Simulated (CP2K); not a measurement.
# PM6 run of GePH3Cl2 (SMILES [PH2][GeH]([Cl])[Cl])

What is the energy difference between two shapes of GePH3Cl2 at PM6? 

The results are computed with CP2K 2026.2.

2 further runs of the same task are left out: 1 that didn't finish, 1 set aside as unsound or not needed.

### 1 Starting point

GePH3Cl2 has 7 atoms, charge 0, and is taken as a singlet. As SMILES, `[PH2][GeH]([Cl])[Cl]`. Geometry: a GFN2-xTB relaxation, a rough one for these elements and not checked as a minimum. This is one conformer, not always the lowest.

Bond lengths: P1–Ge2 2.338 Å, Ge2–Cl3 2.126 Å, Ge2–Cl4 2.139 Å, P1–H5 1.391 Å, P1–H6 1.393 Å, Ge2–H7 1.541 Å. Angles: P1–Ge2–Cl3 110.7°, P1–Ge2–Cl4 113.3°, Cl3–Ge2–Cl4 106.0°, P1–Ge2–H7 115.8°, Cl3–Ge2–H7 105.4°, Cl4–Ge2–H7 104.8°, Ge2–P1–H5 91.6°, Ge2–P1–H6 90.5°, H5–P1–H6 92.3°.

### 2 Energy and forces at PM6

The input, mol.inp:

```
&global
  project mol
  run_type ENERGY_FORCE
  print_level MEDIUM
&end global

&force_eval
  method QS
  &dft
    charge 0
    multiplicity 1
    # Quickstep
    &qs
      method PM6
      eps_default 1.0E-10
      &se
        &coulomb
          cutoff [angstrom] 50
          rc_range [angstrom] 0
        &end coulomb
        &exchange
          cutoff [angstrom] 50
          rc_range [angstrom] 0
        &end exchange
      &end se
    &end qs
    # cluster boundary conditions
    &poisson
      periodic NONE
      poisson_solver ANALYTIC
    &end poisson
    # SCF settings
    &scf
      scf_guess ATOMIC
      eps_scf 1.0E-06
      max_scf 80
      added_mos 4
      &diagonalization
        algorithm STANDARD
      &end diagonalization
      &mixing
        method DIRECT_P_MIXING
        alpha 0.4
      &end mixing
    &end scf
    &print
      &moments
        periodic F
        reference COM
        max_moment 1
      &end moments
      &mo ON
        energies T
        occupation_numbers T
        ndigits 6
        &each
          qs_scf 0
        &end each
        add_last NUMERIC
      &end mo
      &hirshfeld OFF
      &end hirshfeld
    &end print
  &end dft
  # structure
  &subsys
    # vacuum box
    &cell
      abc [angstrom] 13 13.7 13.1
      periodic NONE
    &end cell
    &coord
      UNIT bohr
      P     -0.5772546     3.1289140    -0.1644629
      Ge     1.0589458    -0.9738515    -0.0315206
      Cl     2.5746007    -1.7798386     3.5999850
      Cl    -1.7188004    -3.8249758    -0.7382215
      H     -2.0533764     2.5493350    -2.2618510
      H     -2.4933613     2.4451922     1.5069054
      H      3.2092463    -1.5447755    -1.9108344
    &end coord
    &topology
      &center_coordinates
      &end center_coordinates
    &end topology
  &end subsys
  &print
    &forces ON
    &end forces
  &end print
&end force_eval
```

Run with:

```sh
$ OMP_NUM_THREADS=1 cp2k.psmp mol.inp > mol.out
```

What it wrote:

```text
CP2K| version string:                                       CP2K version 2026.2
[...]
 GLOBAL| Method name                                                        CP2K
[...]
 GLOBAL| Run type                                                   ENERGY_FORCE
[...]
                             - Atoms:                                          7
[...]
                             - Spherical basis functions:                     34
[...]
 Number of electrons:                                                         26
[...]
     1 P_Mix/Diag. 0.40E+00    0.0     0.74021462       -25.0397588667 -2.50E+01
[...]
    16 DIIS/Diag.  0.15E-06    0.0     0.00000055       -28.5300118830 -2.19E-11
  *** SCF run converged in    16 steps ***
  Core-core repulsion energy [eV]:                           1212.39638398886063
  Core Hamiltonian energy [eV]:                             -1224.08240053720351
  Two-electron integral energy [eV]:                        -1529.31017646413602
  Electronic energy [eV]:                                   -1988.73748876927129
  Total energy [eV]:                                         -776.34110478041089
  Atomic reference energy [eV]:                               772.35058982447492
  Heat of formation [kcal/mol]:                               -92.02346830627289
[...]
 SE_DIPOLE| Moment [Debye]          0.53399428      -1.40696672       1.86899734
 SE_DIPOLE| Derivative [a.u.]       0.00000000       0.00000000       0.00000000
 ENERGY| Total FORCE_EVAL ( QS ) energy [hartree]            -28.530011882999773
 FORCES| Atomic forces [hartree/bohr]
 FORCES|   Atom     x               y               z               |f|
 FORCES|      1  4.15806954E-02 -1.76850849E-02  6.62929159E-03   4.56690701E-02
 FORCES|      2  2.09824878E-02  1.49648162E-02 -1.60855178E-02   3.03801646E-02
 FORCES|      3  2.56145050E-03 -3.12173609E-03  9.65466741E-03   1.04651263E-02
 FORCES|      4 -6.40911929E-03 -4.08190047E-03 -2.54309524E-04   7.60285438E-03
 FORCES|      5 -2.04413671E-02  2.64951034E-03 -4.16004999E-02   4.64270501E-02
 FORCES|      6 -2.96221390E-02  4.29512063E-03  3.48889118E-02   4.59690695E-02
 FORCES|      7 -8.65200832E-03  2.97927425E-03  6.76745633E-03   1.13812033E-02
 FORCES| Sum     1.11022302E-16  6.83481050E-16 -2.77555756E-17
 FORCES| Total atomic force                                       6.92995432E-16
[...]
```

Wall time 0.42 s (1 thread of Arm Neoverse N1, shared host); peak memory 0.14 GiB.

### 3 The distorted shape at the same level

The input, job.inp:

```
&GLOBAL
  PROJECT job
  RUN_TYPE ENERGY_FORCE
  PRINT_LEVEL MEDIUM
&END GLOBAL

&FORCE_EVAL
  METHOD Quickstep
  &DFT
    CHARGE 0
    MULTIPLICITY 1
    &QS
      METHOD PM6
      EPS_DEFAULT 1.0E-10
      &SE
        &COULOMB
          CUTOFF [angstrom] 50
          RC_RANGE [angstrom] 0
        &END COULOMB
        &EXCHANGE
          CUTOFF [angstrom] 50
          RC_RANGE [angstrom] 0
        &END EXCHANGE
      &END SE
    &END QS
    &POISSON
      PERIODIC NONE
      POISSON_SOLVER ANALYTIC
    &END POISSON
    &SCF
      SCF_GUESS ATOMIC
      EPS_SCF 1.0E-06
      MAX_SCF 80
      ADDED_MOS 4
      &DIAGONALIZATION
        ALGORITHM STANDARD
      &END DIAGONALIZATION
      &MIXING
        METHOD DIRECT_P_MIXING
        ALPHA 0.4
      &END MIXING
    &END SCF
    &PRINT
      &MOMENTS
        PERIODIC F
        REFERENCE COM
        MAX_MOMENT 1
      &END MOMENTS
      &MO ON
        ENERGIES T
        OCCUPATION_NUMBERS T
        NDIGITS 6
        &EACH
          QS_SCF 0
        &END EACH
        ADD_LAST NUMERIC
      &END MO
      &HIRSHFELD OFF
      &END HIRSHFELD
    &END PRINT
  &END DFT
  &SUBSYS
    &CELL
      ABC [angstrom] 13.1 13.7 12.9
      PERIODIC NONE
    &END CELL
    &COORD
      UNIT bohr
      P     -0.7242149     3.0399514    -0.1872378
      Ge     1.0395535    -1.3034896     0.2153041
      Cl     2.5421125    -1.7197849     3.3684576
      Cl    -1.7112944    -3.8821324    -0.7013964
      H     -2.3046646     2.4584789    -2.1862147
      H     -2.5681416     2.4849237     1.6298680
      H      3.2738560    -1.5090030    -1.9423229
    &END COORD
    &TOPOLOGY
      &CENTER_COORDINATES
      &END CENTER_COORDINATES
    &END TOPOLOGY
  &END SUBSYS
  &PRINT
    &FORCES ON
    &END FORCES
  &END PRINT
&END FORCE_EVAL
```

Run with:

```sh
$ OMP_NUM_THREADS=1 cp2k.psmp job.inp > job.out
```

What it wrote:

```text
CP2K| version string:                                       CP2K version 2026.2
[...]
 GLOBAL| Method name                                                        CP2K
[...]
 GLOBAL| Run type                                                   ENERGY_FORCE
[...]
                             - Atoms:                                          7
[...]
                             - Spherical basis functions:                     34
[...]
 Number of electrons:                                                         26
[...]
     1 P_Mix/Diag. 0.40E+00    0.0     0.71646296       -24.9838456016 -2.50E+01
[...]
    16 DIIS/Diag.  0.14E-06    0.0     0.00000029       -28.4832780684 -5.82E-12
  *** SCF run converged in    16 steps ***
  Core-core repulsion energy [eV]:                           1232.71775296425085
  Core Hamiltonian energy [eV]:                             -1220.43007870212273
  Two-electron integral energy [eV]:                        -1574.71417454683410
  Electronic energy [eV]:                                   -2007.78716597553966
  Total energy [eV]:                                         -775.06941301128882
  Atomic reference energy [eV]:                               772.35058982447492
  Heat of formation [kcal/mol]:                               -62.69755711351429
[...]
 SE_DIPOLE| Moment [Debye]          0.17129582      -0.38521269       0.47963373
 SE_DIPOLE| Derivative [a.u.]       0.00000000       0.00000000       0.00000000
 ENERGY| Total FORCE_EVAL ( QS ) energy [hartree]            -28.483278068364449
 FORCES| Atomic forces [hartree/bohr]
 FORCES|   Atom     x               y               z               |f|
 FORCES|      1  5.68062364E-02 -5.23292283E-02  1.58598410E-02   7.88468844E-02
 FORCES|      2 -8.10047072E-03  9.40804093E-02 -1.32033386E-01   1.62325463E-01
 FORCES|      3  4.87981547E-02 -2.01762671E-02  1.11680547E-01   1.23534959E-01
 FORCES|      4 -2.42564758E-02 -2.43050997E-02 -6.15537420E-03   3.48855718E-02
 FORCES|      5 -2.27103603E-02 -2.99589771E-03 -4.18497880E-02   4.77089156E-02
 FORCES|      6 -2.24834042E-02  4.71251812E-03  3.03861830E-02   3.80924062E-02
 FORCES|      7 -2.80536799E-02  1.01356532E-03  2.21119771E-02   3.57347983E-02
 FORCES| Sum     5.27355937E-16 -1.82145965E-16 -3.33066907E-16
 FORCES| Total atomic force                                       6.49780733E-16
[...]
```

Run time: 0.42 s. Hardware: 1 thread of Arm Neoverse N1, shared host; peak memory 0.14 GiB.

### 4 Results

At PM6:

| quantity | value |
| --- | --- |
| first shape: total energy | -28.53001 Eh |
| first shape: dipole moment | 2.40 D |
| first shape: HOMO energy | -10.36 eV |
| first shape: LUMO energy | -1.31 eV |
| first shape: HOMO–LUMO gap | 9.05 eV |
| first shape: heat of formation at this unrelaxed shape | -92.0 kcal/mol |
| first shape: largest force on an atom | 2.387 eV/Å |
| distorted shape: total energy | -28.48328 Eh |
| distorted shape: dipole moment | 0.64 D |
| distorted shape: HOMO energy | -9.73 eV |
| distorted shape: LUMO energy | -1.30 eV |
| distorted shape: HOMO–LUMO gap | 8.43 eV |
| distorted shape: heat of formation at this unrelaxed shape | -62.7 kcal/mol |
| distorted shape: largest force on an atom | 8.347 eV/Å |
| energy change with the atoms displaced | 1.272 eV |

What this shows: With the atoms displaced the energy rises by 1.27 eV (29 kcal/mol). The first shape isn't relaxed at this level, so the change isn't measured from a minimum. The largest force (first shape) is 2.39 eV/Å: the shape isn't a stationary point for this species at this level.
